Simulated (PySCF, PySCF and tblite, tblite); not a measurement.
# C6H11NO: a path driven as rotation about a bond, and NMR exchange, part 3 of 3

PySCF and tblite. Atoms count from 0. The steps go on from the part before.

### Step 10. Shieldings, start: PBE0/6-31G*

What the job is given:

```
{"job": {"kind": "nmr", "xc": "PBE0", "basis": "6-31G*", "pop": false}, "charge": 0, "multiplicity": 1}
C     -2.265809    -1.137729    -0.593403
N     -1.901495     0.161293    -0.092753
C     -0.634442     0.580038     0.148415
C     -0.548185     1.990866     0.636951
C      0.446193    -0.225032    -0.036200
C      1.825916     0.121657     0.205163
C      2.793817    -1.009621    -0.099885
O      2.240437     1.196554     0.612352
H     -1.829613    -1.318331    -1.580562
H     -1.922834    -1.923748     0.084487
H     -3.348210    -1.198129    -0.674577
H     -2.638070     0.835034     0.031805
H     -1.130530     2.107168     1.550460
H      0.487085     2.248510     0.835879
H     -0.948440     2.671518    -0.114139
H      0.286265    -1.229831    -0.396387
H      3.811623    -0.685577     0.099358
H      2.704955    -1.302037    -1.144147
H      2.561533    -1.873352     0.519723
```

The program printed:

```text
coarse grid: 15488 points
cycle   1  E = -364.6972233744  dE =  1.143e+00  |g| = 8.440e-01  |ddm| = 4.027e+00
cycle   2  E = -364.2152517434  dE =  4.820e-01  |g| = 1.696e+00  |ddm| = 3.506e+00
cycle   3  E = -364.8490725198  dE = -6.338e-01  |g| = 2.323e-01  |ddm| = 2.827e+00
cycle   4  E = -364.8615951533  dE = -1.252e-02  |g| = 7.012e-02  |ddm| = 3.083e-01
cycle   5  E = -364.8627338997  dE = -1.139e-03  |g| = 1.572e-02  |ddm| = 7.759e-02
cycle   6  E = -364.8627821942  dE = -4.829e-05  |g| = 7.848e-03  |ddm| = 2.057e-02
cycle   7  E = -364.8627954660  dE = -1.327e-05  |g| = 2.496e-03  |ddm| = 9.102e-03
cycle   8  E = -364.8627969516  dE = -1.486e-06  |g| = 6.636e-04  |ddm| = 3.366e-03
final grid: 148544 points
cycle   9  E = -364.7915105692  dE = -3.387e-05  |g| = 1.274e-02  |ddm| = 3.646e-02
cycle  10  E = -364.7914447608  dE =  6.581e-05  |g| = 2.206e-02  |ddm| = 3.141e-02
cycle  11  E = -364.7915460897  dE = -1.013e-04  |g| = 3.330e-03  |ddm| = 2.308e-02
cycle  12  E = -364.7915484909  dE = -2.401e-06  |g| = 2.005e-04  |ddm| = 3.658e-03
cycle  13  E = -364.7915484934  dE = -2.536e-09  |g| = 1.884e-04  |ddm| = 4.135e-04
cycle  14  E = -364.7915485019  dE = -8.523e-09  |g| = 3.015e-05  |ddm| = 2.041e-04
cycle  15  E = -364.7915485021  dE = -1.976e-10  |g| = 1.194e-05  |ddm| = 4.311e-05
converged SCF energy = -364.7915485021

GIAO shielding tensors (ppm)
atom      isotropic    diamagn.    paramagn.     s11        s22        s33       span
  0 C      166.496     246.772     -80.277    144.480    161.803    193.204     48.724
  1 N      182.067     323.051    -140.983    135.894    180.997    229.310     93.416
  2 C       48.940     248.039    -199.099    -33.033     29.206    150.647    183.680
  3 C      181.747     254.865     -73.118    168.146    176.832    200.264     32.118
  4 C      107.027     262.451    -155.423     37.243    117.665    166.174    128.931
  5 C       14.372     241.736    -227.364    -57.668    -16.584    117.366    175.034
  6 C      163.878     254.141     -90.263    139.390    154.505    197.741     58.351
  7 O     -173.526     400.603    -574.130   -643.129   -247.447    369.997   1013.126
  8 H       29.578      29.928      -0.350     25.802     27.431     35.502      9.700
  9 H       29.528      30.010      -0.482     25.809     27.467     35.308      9.499
 10 H       29.765      29.138       0.627     25.353     28.424     35.517     10.164
 11 H       29.409      32.358      -2.949     21.002     31.388     35.837     14.835
 12 H       31.278      31.229       0.049     27.278     29.844     36.710      9.431
 13 H       27.380      31.171      -3.792     19.405     27.780     34.954     15.549
 14 H       31.276      31.245       0.031     27.365     29.739     36.725      9.360
 15 H       27.572      36.234      -8.663     23.953     24.122     34.639     10.686
 16 H       30.879      29.007       1.872     27.792     29.497     35.347      7.555
 17 H       30.296      30.345      -0.049     27.080     30.551     33.256      6.176
 18 H       30.291      30.333      -0.042     27.073     30.541     33.259      6.186
```

Wall time 21 s (1 thread of Intel Xeon Platinum 8259CL at 2.50GHz, shared host); peak memory 0.69 GiB.

This run: HOMO -5.84 eV, LUMO -0.19 eV; dipole 5.04 D.

### Step 11. Single-point energy, saddle of leg 1: PBE0/6-31G*

What the job is given:

```
{"job": {"kind": "sp", "xc": "PBE0", "basis": "6-31G*", "pop": false}, "charge": 0, "multiplicity": 1}
C     -2.420653    -1.167124    -0.390316
N     -1.911743     0.152676    -0.117215
C     -0.577197     0.366492     0.169405
C     -0.193454     1.819243     0.190240
C      0.295785    -0.605016     0.450950
C      1.711382    -0.368816     0.844697
C      2.670289    -0.302532    -0.324592
O      2.080083    -0.279107     1.989542
H     -1.932001    -1.643143    -1.250815
H     -2.270902    -1.798916     0.485763
H     -3.488724    -1.099037    -0.585995
H     -2.342786     0.891698    -0.651880
H     -0.926807     2.388004     0.759161
H      0.780689     1.952802     0.650318
H     -0.162469     2.222431    -0.823227
H      0.008690    -1.644954     0.454333
H      3.679059    -0.088101     0.019057
H      2.342150     0.462050    -1.024901
H      2.658610    -1.258650    -0.844525
```

The program printed:

```text
coarse grid: 15488 points
cycle   1  E = -364.6858715135  dE =  1.109e+00  |g| = 8.355e-01  |ddm| = 4.015e+00
cycle   2  E = -364.3601586761  dE =  3.257e-01  |g| = 1.535e+00  |ddm| = 2.294e+00
cycle   3  E = -364.8287243497  dE = -4.686e-01  |g| = 2.261e-01  |ddm| = 1.695e+00
cycle   4  E = -364.8405727673  dE = -1.185e-02  |g| = 5.699e-02  |ddm| = 2.720e-01
cycle   5  E = -364.8410957238  dE = -5.230e-04  |g| = 3.256e-02  |ddm| = 7.643e-02
cycle   6  E = -364.8413592051  dE = -2.635e-04  |g| = 4.842e-03  |ddm| = 3.418e-02
cycle   7  E = -364.8413638691  dE = -4.664e-06  |g| = 1.584e-03  |ddm| = 4.968e-03
final grid: 148544 points
cycle   8  E = -364.7706848847  dE = -3.040e-05  |g| = 1.280e-02  |ddm| = 3.526e-02
cycle   9  E = -364.7706186470  dE =  6.624e-05  |g| = 2.235e-02  |ddm| = 2.902e-02
cycle  10  E = -364.7707202228  dE = -1.016e-04  |g| = 3.158e-03  |ddm| = 1.918e-02
cycle  11  E = -364.7707223198  dE = -2.097e-06  |g| = 3.695e-04  |ddm| = 2.732e-03
cycle  12  E = -364.7707223433  dE = -2.346e-08  |g| = 2.097e-04  |ddm| = 5.756e-04
cycle  13  E = -364.7707223539  dE = -1.066e-08  |g| = 3.493e-05  |ddm| = 2.226e-04
cycle  14  E = -364.7707223542  dE = -2.548e-10  |g| = 1.389e-05  |ddm| = 4.810e-05
converged SCF energy = -364.7707223542
```

It took 10 s on 1 thread of Intel Xeon Platinum 8259CL at 2.50GHz, shared host; peak memory 0.58 GiB.

In short: HOMO -5.65 eV, LUMO 0.17 eV; dipole 4.36 D.

### Step 12. Shieldings, end: PBE0/6-31G*

What the job is given:

```
{"job": {"kind": "nmr", "xc": "PBE0", "basis": "6-31G*", "pop": false}, "charge": 0, "multiplicity": 1}
C     -2.590873    -1.061231     0.022431
N     -1.850968     0.157181    -0.181275
C     -0.499935     0.278631    -0.069437
C     -0.005166     1.677981    -0.285068
C      0.277162    -0.803026     0.195942
C      1.708826    -0.964245     0.319853
C      2.651911     0.193720     0.061592
O      2.167778    -2.054543     0.628753
H     -2.248531    -1.833631    -0.669230
H     -2.479608    -1.437155     1.044544
H     -3.644105    -0.868333    -0.166856
H     -2.388566     1.005707    -0.236865
H     -0.839344     2.366567    -0.409470
H      0.589170     2.012533     0.560994
H      0.613531     1.734509    -1.177545
H     -0.228084    -1.744211     0.361887
H      2.505288     0.979611     0.798006
H      2.499226     0.604816    -0.932409
H      3.672312    -0.174202     0.142054
```

The program printed:

```text
coarse grid: 15488 points
cycle   1  E = -364.6752820025  dE =  1.153e+00  |g| = 8.680e-01  |ddm| = 4.038e+00
cycle   2  E = -364.0793060788  dE =  5.960e-01  |g| = 1.826e+00  |ddm| = 3.973e+00
cycle   3  E = -364.8379963581  dE = -7.587e-01  |g| = 2.438e-01  |ddm| = 3.317e+00
cycle   4  E = -364.8519278228  dE = -1.393e-02  |g| = 8.865e-02  |ddm| = 3.663e-01
cycle   5  E = -364.8538244554  dE = -1.897e-03  |g| = 1.666e-02  |ddm| = 1.020e-01
cycle   6  E = -364.8538648945  dE = -4.044e-05  |g| = 9.296e-03  |ddm| = 1.975e-02
cycle   7  E = -364.8538864477  dE = -2.155e-05  |g| = 2.807e-03  |ddm| = 1.210e-02
cycle   8  E = -364.8538880377  dE = -1.590e-06  |g| = 9.670e-04  |ddm| = 3.950e-03
final grid: 148544 points
cycle   9  E = -364.7828200742  dE = -3.695e-05  |g| = 1.269e-02  |ddm| = 3.930e-02
cycle  10  E = -364.7827472605  dE =  7.281e-05  |g| = 2.247e-02  |ddm| = 3.305e-02
cycle  11  E = -364.7828553421  dE = -1.081e-04  |g| = 3.493e-03  |ddm| = 2.480e-02
cycle  12  E = -364.7828580083  dE = -2.666e-06  |g| = 2.287e-04  |ddm| = 3.754e-03
cycle  13  E = -364.7828580166  dE = -8.294e-09  |g| = 1.492e-04  |ddm| = 3.746e-04
cycle  14  E = -364.7828580213  dE = -4.695e-09  |g| = 4.261e-05  |ddm| = 1.655e-04
cycle  15  E = -364.7828580216  dE = -3.664e-10  |g| = 1.723e-05  |ddm| = 5.795e-05
converged SCF energy = -364.7828580216

GIAO shielding tensors (ppm)
atom      isotropic    diamagn.    paramagn.     s11        s22        s33       span
  0 C      165.874     245.727     -79.852    143.818    161.232    192.573     48.755
  1 N      181.075     322.755    -141.680    150.139    168.845    224.241     74.102
  2 C       54.744     249.563    -194.818    -30.757     41.176    153.813    184.570
  3 C      171.888     254.233     -82.345    154.481    171.923    189.260     34.779
  4 C       99.422     258.805    -159.383     48.200     96.934    153.131    104.931
  5 C       16.134     241.464    -225.329    -57.066    -12.566    118.035    175.101
  6 C      165.296     255.054     -89.757    147.654    159.413    188.823     41.168
  7 O     -241.736     395.912    -637.648   -748.907   -289.237    312.935   1061.842
  8 H       29.568      29.334       0.234     25.848     27.498     35.357      9.509
  9 H       29.652      29.118       0.534     25.685     27.485     35.785     10.100
 10 H       29.823      28.673       1.150     25.410     28.424     35.635     10.226
 11 H       29.604      32.888      -3.284     20.589     31.538     36.685     16.096
 12 H       31.402      32.153      -0.751     26.985     31.777     35.443      8.458
 13 H       29.916      32.169      -2.253     25.764     29.469     34.514      8.750
 14 H       29.835      31.932      -2.097     25.899     29.113     34.492      8.593
 15 H       27.551      34.650      -7.099     23.817     26.265     32.571      8.754
 16 H       30.382      31.645      -1.263     26.725     31.769     32.652      5.926
 17 H       30.351      31.845      -1.494     26.584     31.969     32.501      5.917
 18 H       30.470      29.671       0.799     27.209     29.077     35.124      7.916
```

Run time: 21 s. Hardware: 1 thread of Intel Xeon Platinum 8259CL at 2.50GHz, shared host; peak memory 0.75 GiB.

Key values: HOMO -5.77 eV, LUMO -0.14 eV; dipole 6.10 D.

### Step 13. Second level: PBE0/6-31G* + D3(BJ)

What the job is given:

```
{"job": {"smiles": "CNC(C)=CC(C)=O", "charge": 0, "mult": 1, "motion": "rotation", "what": "diene or enone", "atoms": [4, 5], "drives": [{"terms": [["t", [2, 4, 5, 6], 0.25], ["t", [2, 4, 5, 7], 0.25], ["t", [15, 4, 5, 6], 0.25], ["t", [15, 4, 5, 7], 0.25]], "by": 180, "n": 12}], "study": "path", "level": {"kind": "nmr", "xc": "PBE0", "basis": "6-31G*", "wide": true}, "fields": [100, 200, 700], "first": 2, "seed": 533, "kind": "pathvar"}, "charge": 0, "multiplicity": 1}
C     -2.265809    -1.137729    -0.593403
N     -1.901495     0.161293    -0.092753
C     -0.634442     0.580038     0.148415
C     -0.548185     1.990866     0.636951
C      0.446193    -0.225032    -0.036200
C      1.825916     0.121657     0.205163
C      2.793817    -1.009621    -0.099885
O      2.240437     1.196554     0.612352
H     -1.829613    -1.318331    -1.580562
H     -1.922834    -1.923748     0.084487
H     -3.348210    -1.198129    -0.674577
H     -2.638070     0.835034     0.031805
H     -1.130530     2.107168     1.550460
H      0.487085     2.248510     0.835879
H     -0.948440     2.671518    -0.114139
H      0.286265    -1.229831    -0.396387
H      3.811623    -0.685577     0.099358
H      2.704955    -1.302037    -1.144147
H      2.561533    -1.873352     0.519723
```

The program printed:

```text
stationary points (kcal/mol above the start)
  n  kind          group   xTB      DFT    lowest mode
  0  minimum      Cs       0.00     0.00      44.9
  1  saddle       C1       9.74    12.84    -101.1
  2  minimum      C1       4.96     5.14      28.3

GFN2-xTB energies: T/K, barrier G, reaction G (kcal/mol), k forward, k back (1/s)
 150.00     9.72     5.51     0.0427   2.28e+06
 200.00     9.86     5.56        141   8.48e+07
 250.00    10.00     5.61   1.89e+04   7.61e+08
 298.15    10.14     5.65   4.62e+05   3.19e+09
 350.00    10.29     5.68   5.52e+06   9.72e+09
 400.00    10.43     5.70   3.34e+07   2.19e+10
 500.00    10.72     5.73   4.32e+08   6.93e+10

BP86/pcSseg-1 + D3(BJ) energies: T/K, barrier G, reaction G (kcal/mol), k forward, k back (1/s)
 150.00    12.99     4.85   7.41e-07       4.38
 200.00    13.13     4.91     0.0378   4.37e+03
 250.00    13.27     4.96       26.3   2.83e+05
 298.15    13.40     4.99   1.86e+03   4.24e+06
 350.00    13.55     5.02   5.03e+04   3.45e+07
 400.00    13.70     5.05   5.48e+05   1.57e+08
 500.00    13.98     5.08   1.61e+07   1.34e+09

PBE0/6-31G* + D3(BJ) energies: T/K, barrier G, reaction G (kcal/mol), k forward, k back (1/s)
 150.00    12.82     5.70   1.32e-06        132
 200.00    12.95     5.75     0.0585   5.62e+04
 250.00    13.09     5.80       37.3   2.18e+06
 298.15    13.23     5.83   2.49e+03   2.35e+07
 350.00    13.38     5.87   6.44e+04   1.48e+08
 400.00    13.52     5.89   6.81e+05   5.63e+08
 500.00    13.81     5.92   1.92e+07   3.71e+09
```

Run time: 4.4 min. Hardware: 1 thread of Intel Xeon Platinum 8259CL at 2.50GHz, shared host; peak memory 0.75 GiB. This counts the runs that the step sums up.

Barriers by level (kcal/mol; entropies in cal/(mol K)). Zero-point and thermal terms come from xTB in every row. ΔG‡ leaves symmetry out; the rate counts equivalent paths (a factor of 2); effective ΔG‡, where given, is the barrier that would give that rate by Eyring's equation alone:

```tsv
level	ΔE‡	with zero-point	ΔH‡	ΔS‡	ΔG‡ (298 K)	ΔE of reaction	k at 298 K (1/s)	effective ΔG‡
GFN2-xTB	9.74	9.42	8.80	-4.5	10.14	4.96	4.6e+05	9.73
BP86/pcSseg-1 + D3(BJ)	13.01	12.68	12.06	-4.5	13.40	4.30	1.9e+03	12.99
PBE0/6-31G* + D3(BJ)	12.84	12.51	11.89	-4.5	13.23	5.14	2.5e+03	12.82
```

### Step 14. Results

The summary covers parts 1 to 3.

```
                        quantity                               value
barrier (BP86/pcSseg-1 + D3(BJ))  ΔE‡ 13.0, ΔG‡(298 K) 13.4 kcal/mol
              barrier (GFN2-xTB)                    ΔE‡ 9.7 kcal/mol
                   rate at 298 K                         1.9e+03 s⁻¹
                 end of the path         4.3 kcal/mol from the start
```

In words: DFT puts the top 13.0 kcal/mol above the start (xTB: 9.7); the rate from the DFT barrier is 1.9e+03 s⁻¹ at 298 K. An error of 1.4 kcal/mol changes that rate tenfold. PBE0/6-31G* + D3(BJ) moves the barrier from 13.0 to 12.8 kcal/mol.
